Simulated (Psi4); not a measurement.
# UPBE/aug-pcseg-1 (sweep point 2) run of MgBr (SMILES [Mg][Br])

Aim: the vertical ionisation energy of MgBr at UPBE/aug-pcseg-1 (sweep point 2), from 2 runs. 

The calculation is run with Psi4 1.11.

## 1. The molecule

The species is MgBr (2 atoms), meant as a doublet with charge 0. SMILES: `[Mg][Br]`. Geometry: relaxed at PBE0-D4/def2-TZVP.

Bond lengths: Mg1–Br2 2.369 Å.

## 2. The energy at UPBE/aug-pcseg-1 (sweep point 2)

Input file input.dat:

```
memory 1600 MB

molecule system {
  0 2
  Mg    -0.994600     0.306400    -0.519100
  Br     1.024100    -0.366500     0.523200
  symmetry c1
}

set globals {
  basis                aug-pcseg-1
  reference            uks
  puream               true
  scf_type             pk
  dft_radial_points    99
  dft_spherical_points 590
  maxiter              100
}

E, wfn = energy("pbe", return_wfn=True)
```

Launch:

```console
$ psi4 -n 1 input.dat output.dat
```

output.dat:

```text
[...]
  Running in c1 symmetry.
[...]
  Nuclear repulsion =   93.799672923556727
[...]
  Multiplicity = 2
[...]
  Nalpha       = 24
  Nbeta        = 23
[...]
    Number of basis functions: 50
[...]
   @UKS iter   1: -2773.21988695273103   -1.29424e+00   1.47225e-02 DIIS/ADIIS
[...]
   @UKS iter   8: -2773.47510614831981   -2.23031e-08   3.79512e-07 DIIS
[...]
   @S^2 Observed:                7.508024584E-01
[...]
    Orbital Energies [Eh]
    ---------------------
    Alpha Occupied:
       1A   -480.850480     2A    -61.703914     3A    -55.652795
       4A    -55.651482     5A    -55.651482     6A    -46.268133
       7A     -8.356422     8A     -6.254663     9A     -6.249550
      10A     -6.249550    11A     -2.991662    12A     -2.459826
      13A     -2.458294    14A     -2.458294    15A     -2.454373
      16A     -2.454371    17A     -1.785740    18A     -1.785740
      19A     -1.783395    20A     -0.666414    21A     -0.299826
      22A     -0.247301    23A     -0.247301    24A     -0.182891
    Alpha Virtual:
      25A     -0.067237    26A     -0.067237    27A     -0.018437
[...]
  @UKS Final Energy: -2773.47510614831981
   => Energetics <=
    Nuclear Repulsion Energy =             93.7996729235567273
    One-Electron Energy =               -4049.3554436976437501
    Two-Electron Energy =                1289.3711701898516822
    DFT Exchange-Correlation Energy =    -107.2905055640843273
    Empirical Dispersion Energy =           0.0000000000000000
    VV10 Nonlocal Energy =                  0.0000000000000000
    Total Energy =                      -2773.4751061483198100
[...]
 Multipole Moments:
 ------------------------------------------------------------------------------------
     Multipole            Electronic (a.u.)      Nuclear  (a.u.)        Total (a.u.)
 ------------------------------------------------------------------------------------
 L = 1.  Multiply by 2.5417464519 to convert [e a0] to [Debye]
 Dipole X            :          0.0000000            0.0000000            0.0000000
 Dipole Y            :         -0.0000000            0.0000000           -0.0000000
 Dipole Z            :          3.3923717           -4.6795368           -1.2871651
 Magnitude           :                                                    1.2871651
[...]
```

Wall time 3.3 s (1 thread of Intel Xeon 6975P-C (Granite Rapids), shared host); peak memory 0.37 GiB.

## 3. The singlet cation

Input file calc.in:

```
memory 1.6 GB

molecule {
  1 1
  Mg    -0.994600     0.306400    -0.519100
  Br     1.024100    -0.366500     0.523200
  symmetry c1
}

set globals {
  basis                aug-pcseg-1
  reference            rks
  puream               true
  scf_type             pk
  dft_radial_points    99
  dft_spherical_points 590
}

e_tot = energy('pbe')
print_variables()
```

Launch:

```console
$ psi4 calc.in calc.out -n 1
```

calc.out:

```text
[...]
  Running in c1 symmetry.
[...]
  Nuclear repulsion =   93.799672923556727
[...]
  Multiplicity = 1
[...]
  Nalpha       = 23
  Nbeta        = 23
[...]
    Number of basis functions: 50
[...]
   @RKS iter   1: -2772.93678015207888   -1.01114e+00   1.44029e-02 ADIIS/DIIS
[...]
   @RKS iter   9: -2773.18841807217314   -6.76664e-10   2.43743e-07 DIIS
[...]
    Orbital Energies [Eh]
    ---------------------
    Doubly Occupied:
       1A   -481.061822     2A    -61.914557     3A    -55.864601
       4A    -55.861627     5A    -55.861627     6A    -46.584320
       7A     -8.566425     8A     -6.468437     9A     -6.457590
      10A     -6.457590    11A     -3.295386    12A     -2.672363
      13A     -2.669469    14A     -2.669469    15A     -2.661428
      16A     -2.661426    17A     -2.088293    18A     -2.088293
      19A     -2.087321    20A     -0.868156    21A     -0.505998
      22A     -0.439287    23A     -0.439287
[...]
  @RKS Final Energy: -2773.18841807217314
   => Energetics <=
    Nuclear Repulsion Energy =             93.7996729235567273
    One-Electron Energy =               -4038.5643352102160861
    Two-Electron Energy =                1278.6314889016769030
    DFT Exchange-Correlation Energy =    -107.0552446871901822
    Empirical Dispersion Energy =           0.0000000000000000
    VV10 Nonlocal Energy =                  0.0000000000000000
    Total Energy =                      -2773.1884180721731354
[...]
 Multipole Moments:
 ------------------------------------------------------------------------------------
     Multipole            Electronic (a.u.)      Nuclear  (a.u.)        Total (a.u.)
 ------------------------------------------------------------------------------------
 L = 1.  Multiply by 2.5417464519 to convert [e a0] to [Debye]
 Dipole X            :          0.0000000            0.0000000            0.0000000
 Dipole Y            :         -0.0000000            0.0000000           -0.0000000
 Dipole Z            :          0.0979992           -4.6795368           -4.5815376
 Magnitude           :                                                    4.5815376
[...]
```

Wall time 2.8 s (1 thread of Intel Xeon 6975P-C (Granite Rapids), shared host); peak memory 0.37 GiB.

## 4. Summary of results

At UPBE/aug-pcseg-1 (sweep point 2):

```
                                          quantity           value
                        doublet MgBr: total energy  -2773.47511 Eh
                       doublet MgBr: dipole moment          3.27 D
  doublet MgBr: HOMO energy (highest over α and β)        -4.98 eV
   doublet MgBr: LUMO energy (lowest over α and β)        -3.68 eV
                                doublet MgBr: ⟨S²⟩           0.751
                      singlet cation: total energy  -2773.18842 Eh
                       singlet cation: HOMO energy       -11.95 eV
                       singlet cation: LUMO energy       -10.41 eV
                     singlet cation: HOMO–LUMO gap         1.54 eV
vertical ionisation energy (to the singlet cation)        7.801 eV
```

In words: The vertical ionisation energy comes to 7.80 eV (180 kcal/mol). Only the singlet of the ionised species was computed; a triplet could lie lower.
